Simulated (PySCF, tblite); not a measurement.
# C7H17BO: geometry, infrared bands and NMR shifts

Wanted: the infrared bands and NMR shifts of C7H17BO (`[BH3-][O+]1CCC[C@@H]1CCC`), by calculation.

Computed with tblite 0.8.0 and PySCF 2.14.0, with density-fitted response routines of our own, on a single molecule in the gas phase. Atoms are numbered from 0 throughout.

## 1. The molecule as given

26 atoms, charge 0, multiplicity 1; geometry from: force field or distance geometry start.

Bonds of the start (Å): B0–O1 1.49, O1–C2 1.41, C2–C3 1.49, C3–C4 1.50, C4–C5 1.54, C5–C6 1.55, C6–C7 1.54, C7–C8 1.52, C5–O1 1.43, B0–H9 1.21, B0–H10 1.20, B0–H11 1.18, C2–H12 1.13, C2–H13 1.13, C3–H14 1.12, C3–H15 1.11, C4–H16 1.11, C4–H17 1.11, C5–H18 1.11, C6–H19 1.11, C6–H20 1.12, C7–H21 1.11, C7–H22 1.11, C8–H23 1.10, C8–H24 1.12, C8–H25 1.12.

## 2. Relaxing the molecule with GFN2-xTB

Job settings and geometry (Å):

```
{"job": {"kind": "relax", "xc": "GFN2-xTB", "basis": "xTB"}, "charge": 0, "multiplicity": 1}
B     -1.764200     1.588500    -1.088500
O     -1.496100     0.468500    -0.139100
C     -2.417400    -0.588800    -0.315700
C     -1.790000    -1.833100     0.219900
C     -0.316600    -1.612200     0.016600
C     -0.207300    -0.116200    -0.338300
C      0.841800     0.594200     0.555900
C      2.283500     0.160800     0.234400
C      3.293100     0.877800     1.115100
H     -2.878900     2.011000    -0.901900
H     -1.681000     1.239200    -2.228400
H     -1.020000     2.489200    -0.898600
H     -3.371900    -0.365700     0.244600
H     -2.670300    -0.769600    -1.397900
H     -2.007500    -1.919500     1.318600
H     -2.153200    -2.748600    -0.287900
H      0.050700    -2.227400    -0.836100
H      0.246200    -1.900600     0.925500
H      0.131100    -0.041400    -1.396200
H      0.772800     1.690700     0.415900
H      0.613100     0.393700     1.634300
H      2.501200     0.388700    -0.832700
H      2.399500    -0.930200     0.395700
H      4.308700     0.541600     0.853200
H      3.221500     1.983400     0.961400
H      3.090400     0.648400     2.190000
```

Started as:

```console
$ OMP_NUM_THREADS=1 python probes_run.py task.json out
```

The driver reads the jobs from task.json and runs them one after another.

Log:

```text
step      E/eV     max force
  0    -787.99370    2.347
  1    -788.26249    1.286
  2    -788.35138    0.545
  3    -788.38504    0.290
  4    -788.39925    0.219
  5    -788.40866    0.171
  6    -788.41450    0.122
  7    -788.41737    0.125
  8    -788.41922    0.106
  9    -788.42083    0.092
 10    -788.42200    0.061
 11    -788.42266    0.059
 12    -788.42316    0.057
 13    -788.42383    0.057
 14    -788.42481    0.070
 15    -788.42598    0.079
 16    -788.42708    0.071
 17    -788.42803    0.079
 18    -788.42890    0.075
 19    -788.42977    0.069
 20    -788.43065    0.091
 21    -788.43151    0.089
 22    -788.43241    0.070
 23    -788.43337    0.074
 24    -788.43438    0.062
 25    -788.43540    0.077
 26    -788.43638    0.066
 27    -788.43724    0.056
 28    -788.43802    0.060
 29    -788.43879    0.059
 30    -788.43956    0.060
 31    -788.44020    0.047
 32    -788.44063    0.040
 33    -788.44091    0.040
 34    -788.44119    0.036
 35    -788.44150    0.040
 36    -788.44181    0.039
 37    -788.44208    0.033
 38    -788.44232    0.035
 39    -788.44253    0.031
 40    -788.44272    0.028
 41    -788.44284    0.021
 42    -788.44293    0.018
 43    -788.44300    0.018
 44    -788.44307    0.019
 45    -788.44314    0.016
 46    -788.44320    0.017
 47    -788.44326    0.018
 48    -788.44334    0.023
 49    -788.44343    0.025
 50    -788.44352    0.026
 51    -788.44365    0.026
 52    -788.44381    0.032
 53    -788.44399    0.037
 54    -788.44419    0.034
 55    -788.44441    0.028
 56    -788.44468    0.033
 57    -788.44498    0.044
 58    -788.44525    0.036
 59    -788.44546    0.034
 60    -788.44566    0.029
 61    -788.44587    0.035
 62    -788.44607    0.039
 63    -788.44626    0.026
 64    -788.44642    0.026
 65    -788.44656    0.027
 66    -788.44669    0.027
 67    -788.44680    0.025
 68    -788.44691    0.033
 69    -788.44703    0.025
 70    -788.44719    0.024
 71    -788.44728    0.022
 72    -788.44738    0.022
 73    -788.44748    0.027
 74    -788.44763    0.038
 75    -788.44786    0.043
 76    -788.44820    0.041
 77    -788.44863    0.041
 78    -788.44915    0.045
 79    -788.44979    0.051
 80    -788.45045    0.048
 81    -788.45097    0.053
 82    -788.45122    0.093
 83    -788.45164    0.044
 84    -788.45193    0.033
 85    -788.45243    0.030
 86    -788.45262    0.026
 87    -788.45282    0.026
 88    -788.45292    0.024
 89    -788.45302    0.018
 90    -788.45313    0.019
 91    -788.45322    0.018
 92    -788.45329    0.019
 93    -788.45336    0.017
 94    -788.45346    0.021
 95    -788.45357    0.020
 96    -788.45367    0.018
 97    -788.45375    0.017
 98    -788.45382    0.017
 99    -788.45391    0.023
100    -788.45400    0.021
101    -788.45407    0.016
102    -788.45412    0.014
103    -788.45417    0.015
104    -788.45423    0.017
105    -788.45430    0.017
106    -788.45436    0.016
107    -788.45442    0.014
108    -788.45449    0.016
109    -788.45457    0.020
110    -788.45468    0.021
111    -788.45480    0.022
112    -788.45493    0.022
113    -788.45510    0.026
114    -788.45531    0.025
115    -788.45550    0.025
116    -788.45565    0.026
117    -788.45577    0.028
118    -788.45589    0.031
119    -788.45600    0.029
120    -788.45612    0.023
121    -788.45623    0.017
122    -788.45628    0.012
123    -788.45632    0.010
124    -788.45635    0.011
125    -788.45639    0.011
126    -788.45643    0.012
127    -788.45647    0.011
128    -788.45651    0.009
```

Relaxation path: (not every step is listed)

```csv
step,energy from step 0 (eV),largest force (eV/Å)
0,0.0000,2.3474
1,-0.2688,1.2856
2,-0.3577,0.5445
3,-0.3913,0.2897
4,-0.4056,0.2191
5,-0.4150,0.1713
6,-0.4208,0.1219
7,-0.4237,0.1248
8,-0.4255,0.1061
19,-0.4361,0.0688
30,-0.4459,0.0595
41,-0.4491,0.0213
52,-0.4501,0.0322
63,-0.4526,0.0265
74,-0.4539,0.0383
85,-0.4587,0.0304
96,-0.4600,0.0180
107,-0.4607,0.0137
118,-0.4622,0.0309
123,-0.4626,0.0104
124,-0.4627,0.0107
125,-0.4627,0.0114
126,-0.4627,0.0121
127,-0.4628,0.0112
128,-0.4628,0.0095
```

Close pairs (by a distance rule), those that changed most:

```csv
bond,before (Å),after (Å),change (Å)
B0–O1,1.493,1.632,+0.139
C2–H12,1.129,1.091,-0.038
C3–H14,1.123,1.091,-0.033
C8–H24,1.119,1.087,-0.031
C8–H25,1.118,1.088,-0.030
C2–H13,1.126,1.097,-0.029
C2–C3,1.493,1.521,+0.028
C6–H20,1.120,1.093,-0.028
```

The end geometry stands in the next job.

## 3. Infrared spectrum with GFN2-xTB

Job settings and geometry (Å):

```
{"job": {"kind": "ir", "xc": "GFN2-xTB", "basis": "xTB"}, "charge": 0, "multiplicity": 1}
B     -1.776864     1.643102    -1.295391
O     -1.428072     0.432906    -0.257775
C     -2.418814    -0.583874    -0.229972
C     -1.717349    -1.765860     0.421070
C     -0.331553    -1.676941    -0.217997
C     -0.129257    -0.168005    -0.429633
C      0.821256     0.474846     0.579730
C      2.288886     0.189966     0.269239
C      3.210379     0.901681     1.252659
H     -2.822056     2.056401    -0.911972
H     -1.829691     1.150448    -2.383570
H     -0.884238     2.415626    -1.167757
H     -3.270880    -0.198413     0.331542
H     -2.741381    -0.824844    -1.250749
H     -1.654275    -1.618480     1.499992
H     -2.217760    -2.710537     0.221685
H     -0.323469    -2.201110    -1.173751
H      0.445782    -2.102445     0.413356
H      0.219902     0.047517    -1.445590
H      0.651198     1.552360     0.551113
H      0.576178     0.123178     1.584964
H      2.512199     0.527907    -0.744853
H      2.476996    -0.885772     0.307342
H      4.252276     0.700281     1.015985
H      3.050415     1.976466     1.210594
H      3.019146     0.566209     2.269695
```

Log:

```text
mode    cm-1     km/mol
  1      44.6      4.52
  2      77.8      0.01
  3      88.4      2.76
  4     139.6      2.90
  5     183.9      0.95
  6     195.1      2.28
  7     234.3      2.06
  8     247.3      7.72
  9     298.0      2.09
 10     318.8      0.76
 11     387.0      1.37
 12     448.3     20.66
 13     472.4      2.87
 14     599.2      2.98
 15     718.0     28.79
 16     785.5     12.34
 17     846.2      1.71
 18     866.0      4.77
 19     883.2      1.87
 20     900.5     28.15
 21     906.5     23.84
 22     935.5     58.53
 23     945.1      7.15
 24     978.0     16.58
 25     996.5      4.21
 26    1033.9      2.31
 27    1050.9     10.35
 28    1087.0     13.76
 29    1099.8     51.81
 30    1122.8      2.03
 31    1131.2      9.90
 32    1146.5    216.69
 33    1152.3      5.60
 34    1169.0      9.59
 35    1185.8      7.66
 36    1215.6      5.56
 37    1229.5      9.91
 38    1245.2     40.50
 39    1249.2     38.24
 40    1257.4      1.00
 41    1277.4      0.20
 42    1281.9      0.85
 43    1295.6      3.89
 44    1304.7      0.33
 45    1310.7      0.90
 46    1331.3      4.20
 47    1365.1      5.89
 48    1417.2      1.49
 49    1473.6      1.71
 50    1476.9      1.42
 51    1484.6      2.02
 52    1493.5      0.64
 53    1498.8      0.45
 54    1502.9      3.77
 55    1504.8      2.02
 56    2409.5    255.94
 57    2488.7    275.10
 58    2496.0    154.30
 59    2909.7     27.52
 60    2921.2     17.40
 61    2964.0     18.40
 62    2973.7     35.59
 63    2985.9     37.80
 64    2992.3      4.05
 65    2995.8     13.37
 66    3000.7     14.74
 67    3006.3     71.11
 68    3025.4     21.94
 69    3033.4     62.34
 70    3033.5     22.65
 71    3039.2     47.65
 72    3043.3     29.05
```

The strongest bands and the atoms that carry them (share of the mass-weighted mode):

```csv
cm⁻¹,km/mol,atoms
936,58.5,"C5 24 %, O1 23 %, C2 11 %"
1100,51.8,"O1 22 %, C2 18 %"
1146,216.7,"H10 30 %, H9 25 %, H11 24 %"
2410,255.9,H10 92 %
2489,275.1,"H11 50 %, H9 41 %"
2496,154.3,"H9 52 %, H11 43 %"
3006,71.1,"H16 48 %, H14 37 %"
3033,62.3,"H25 64 %, H15 20 %"
```

## 4. Nuclear shieldings: PBE0/pcSseg-1

The job, as its differences from that of step 3:

```diff
@@ -1,2 +1,2 @@
-{"job": {"kind": "ir", "xc": "GFN2-xTB", "basis": "xTB"}, "charge": 0, "multiplicity": 1}
+{"job": {"kind": "nmr", "xc": "PBE0", "basis": "pcSseg-1"}, "charge": 0, "multiplicity": 1}
 B     -1.776864     1.643102    -1.295391
```

Method: GIAO PBE0/pcSseg-1 NMR shielding, non-relativistic, gas phase.

Log:

```text
coarse grid: 20320 points
cycle   1  E = -376.3862405034  dE =  9.261e-01  |g| = 5.102e-01  |ddm| = 4.249e+00
cycle   2  E = -376.3875820297  dE = -1.342e-03  |g| = 5.427e-01  |ddm| = 9.359e-01
cycle   3  E = -376.4552151281  dE = -6.763e-02  |g| = 8.850e-02  |ddm| = 4.666e-01
cycle   4  E = -376.4564354731  dE = -1.220e-03  |g| = 3.626e-02  |ddm| = 7.441e-02
cycle   5  E = -376.4566712646  dE = -2.358e-04  |g| = 8.212e-03  |ddm| = 2.885e-02
cycle   6  E = -376.4566860285  dE = -1.476e-05  |g| = 2.129e-03  |ddm| = 9.260e-03
cycle   7  E = -376.4566872070  dE = -1.178e-06  |g| = 3.582e-04  |ddm| = 2.433e-03
final grid: 192200 points
cycle   8  E = -376.5238079205  dE = -8.398e-05  |g| = 1.517e-02  |ddm| = 4.657e-02
cycle   9  E = -376.5237713569  dE =  3.656e-05  |g| = 2.104e-02  |ddm| = 2.286e-02
cycle  10  E = -376.5238545411  dE = -8.318e-05  |g| = 2.180e-03  |ddm| = 1.344e-02
cycle  11  E = -376.5238556034  dE = -1.062e-06  |g| = 2.795e-04  |ddm| = 2.172e-03
cycle  12  E = -376.5238556183  dE = -1.491e-08  |g| = 1.020e-04  |ddm| = 3.369e-04
cycle  13  E = -376.5238556209  dE = -2.588e-09  |g| = 2.084e-05  |ddm| = 1.102e-04
cycle  14  E = -376.5238556210  dE = -1.012e-10  |g| = 5.343e-06  |ddm| = 2.121e-05
converged SCF energy = -376.5238556210

GIAO shielding tensors (ppm)
atom      isotropic    diamagn.    paramagn.     s11        s22        s33       span
  0 B      104.246     189.530     -85.284     77.163     81.831    153.745     76.582
  1 O      266.723     402.988    -136.264    175.370    299.101    325.699    150.329
  2 C      107.403     244.553    -137.150     59.427     98.246    164.536    105.109
  3 C      158.870     251.613     -92.743    135.356    167.212    174.043     38.687
  4 C      154.227     251.491     -97.264    130.676    159.667    172.337     41.661
  5 C       96.246     249.952    -153.706     55.512     75.101    158.126    102.613
  6 C      145.174     251.441    -106.268    123.856    143.314    168.351     44.496
  7 C      162.791     249.472     -86.680    153.948    161.553    172.873     18.925
  8 C      170.229     244.179     -73.950    159.109    163.385    188.193     29.084
  9 H       28.732      31.046      -2.314     25.686     25.777     34.735      9.048
 10 H       28.937      31.816      -2.879     25.145     26.516     35.149     10.004
 11 H       28.658      32.230      -3.572     25.154     25.847     34.972      9.818
 12 H       27.363      28.984      -1.620     22.727     26.182     33.182     10.455
 13 H       27.966      29.977      -2.011     22.832     27.439     33.626     10.794
 14 H       29.750      31.770      -2.020     25.622     27.454     36.175     10.553
 15 H       29.926      29.183       0.743     25.529     26.460     37.790     12.262
 16 H       29.587      32.524      -2.937     25.081     27.427     36.252     11.172
 17 H       30.012      33.200      -3.187     24.797     29.548     35.692     10.896
 18 H       27.768      35.274      -7.506     25.193     28.138     29.974      4.780
 19 H       29.555      34.839      -5.284     24.129     31.431     33.106      8.977
 20 H       30.646      35.272      -4.626     26.163     32.457     33.318      7.155
 21 H       30.440      32.555      -2.115     25.253     30.583     35.485     10.232
 22 H       30.670      32.828      -2.158     25.073     31.986     34.952      9.879
 23 H       30.403      26.222       4.181     25.610     27.430     38.170     12.560
 24 H       30.610      28.403       2.207     26.092     29.020     36.717     10.625
 25 H       30.797      28.566       2.231     26.318     29.253     36.821     10.503
```

Wall time 1.7 min (1 thread of Arm Neoverse N1, shared host); peak memory 1.1 GiB.

Shifts follow as δ = σ(reference) − σ, with reference shieldings (ppm) from runs at the same level and on the same kind of geometry: ¹H TMS 31.72, ¹³C TMS 186.9, ¹⁷O H2O 336.1, ¹¹B BF3·OEt2 100.1. The references are single molecules in the gas phase, so shifts against H2O, NH3, PH3, H3PO4 or CFCl3 are not on the usual liquid scales and can be off by tens of ppm. Atoms listed in one row are averaged.

```csv
atoms,environment,σ (ppm),δ (ppm),δ scaled to CDCl3
C5,sp3 CH bonded to O,96.2,90.7,86.6
C2,sp3 CH2 bonded to O,107.4,79.5,75.7
C6,sp3 CH2,145.2,41.8,38.8
C4,sp3 CH2 in a ring,154.2,32.7,30.0
C3,sp3 CH2 in a ring,158.9,28.1,25.5
C7,sp3 CH2,162.8,24.1,21.6
C8,methyl carbon,170.2,16.7,14.4
H12,hydrogen on an sp3 CH2 bonded to O,27.36,4.35,4.21
H18,hydrogen on an sp3 CH bonded to O,27.77,3.95,3.83
H13,hydrogen on an sp3 CH2 bonded to O,27.97,3.75,3.64
"H9, H10, H11",hydrogen on a boron bonded to O,28.78,2.94,–
H19,hydrogen on an sp3 CH2,29.56,2.16,2.14
H16,hydrogen on an sp3 CH2 in a ring,29.59,2.13,2.11
H14,hydrogen on an sp3 CH2 in a ring,29.75,1.97,1.96
H15,hydrogen on an sp3 CH2 in a ring,29.93,1.79,1.79
H17,hydrogen on an sp3 CH2 in a ring,30.01,1.70,1.71
H21,hydrogen on an sp3 CH2,30.44,1.28,1.31
"H23, H24, H25",hydrogen on a methyl carbon,30.60,1.11,1.16
H20,hydrogen on an sp3 CH2,30.65,1.07,1.12
H22,hydrogen on an sp3 CH2,30.67,1.05,1.09
B0,"boron bonded to O, 3 H",104.2,-4.2,–
O1,donor oxygen of a Lewis adduct,266.7,69.4,–
```

The scaled column applies a straight-line fit of computed shieldings to shifts measured in CDCl3 (root-mean-square error 0.16 ppm for H, 1.9 ppm for C).

Charges from the same density, by scheme (e):

```csv
atoms,Mulliken,IAO,Hirshfeld,ESP fit
B0,0.00,-0.31,-0.07,-0.10
O1,-0.55,-0.18,0.02,-0.07
C2,0.07,-0.06,0.03,-0.08
C3,-0.22,-0.27,-0.07,-0.01
C4,-0.23,-0.27,-0.07,-0.44
C5,0.05,0.08,0.07,0.31
C6,-0.18,-0.26,-0.07,-0.39
C7,-0.30,-0.25,-0.06,0.35
C8,-0.26,-0.41,-0.11,-0.36
```

Mayer bond orders: B0–O1 0.46, O1–C2 0.82, C2–C3 1.03, C3–C4 1.02, C4–C5 1.02, C5–C6 1.02, C6–C7 1.02, C7–C8 1.07, C5–O1 0.74.

Ring of atoms O1, C2, C3, C4, C5: NICS(0) -8.5, NICS(1) -3.8, NICS(1)zz -4.3 ppm (means of both faces).

## 5. What came out

| quantity | value |
| --- | --- |
| strongest single infrared mode (GFN2-xTB) | 2489 cm⁻¹, 275 km/mol |
| zero-point energy (GFN2-xTB) | 144.7 kcal/mol |
| ¹³C shifts against TMS (PBE0/pcSseg-1) | 90.7, 79.5, 41.8, 32.7, 28.1, 24.1, 16.7 ppm |
| ¹H shifts against TMS (PBE0/pcSseg-1, means over atoms taken as alike) | 4.35, 3.95, 3.75, 2.94, 2.16, 2.13, 1.97, 1.79, 1.70, 1.28, 1.11, 1.07, 1.05 ppm |
| ¹¹B shifts against BF3·OEt2 (PBE0/pcSseg-1) | -4.2 ppm |
| ¹⁷O shifts against H2O (PBE0/pcSseg-1) | 69.4 ppm |

In words: The optimisation took 128 steps and gained 0.463 eV; among the close pairs (by a distance rule), B0–O1 changed most, from 1.493 to 1.632 Å. No mode is imaginary among the 72: a minimum at this level. The strongest single mode, at 2489 cm⁻¹, moves mainly H11 and H9. GFN2-xTB is a fitted tight-binding method: band positions and strengths are rough. Its intensities can rank the bands wrongly. The most deshielded carbon is C5 (sp3 CH bonded to O), at 90.7 ppm: deshielded by the electronegative neighbour. At PBE0/pcSseg-1: Shielding is most anisotropic at O1 (span 150 ppm, paramagnetic term -136 ppm).
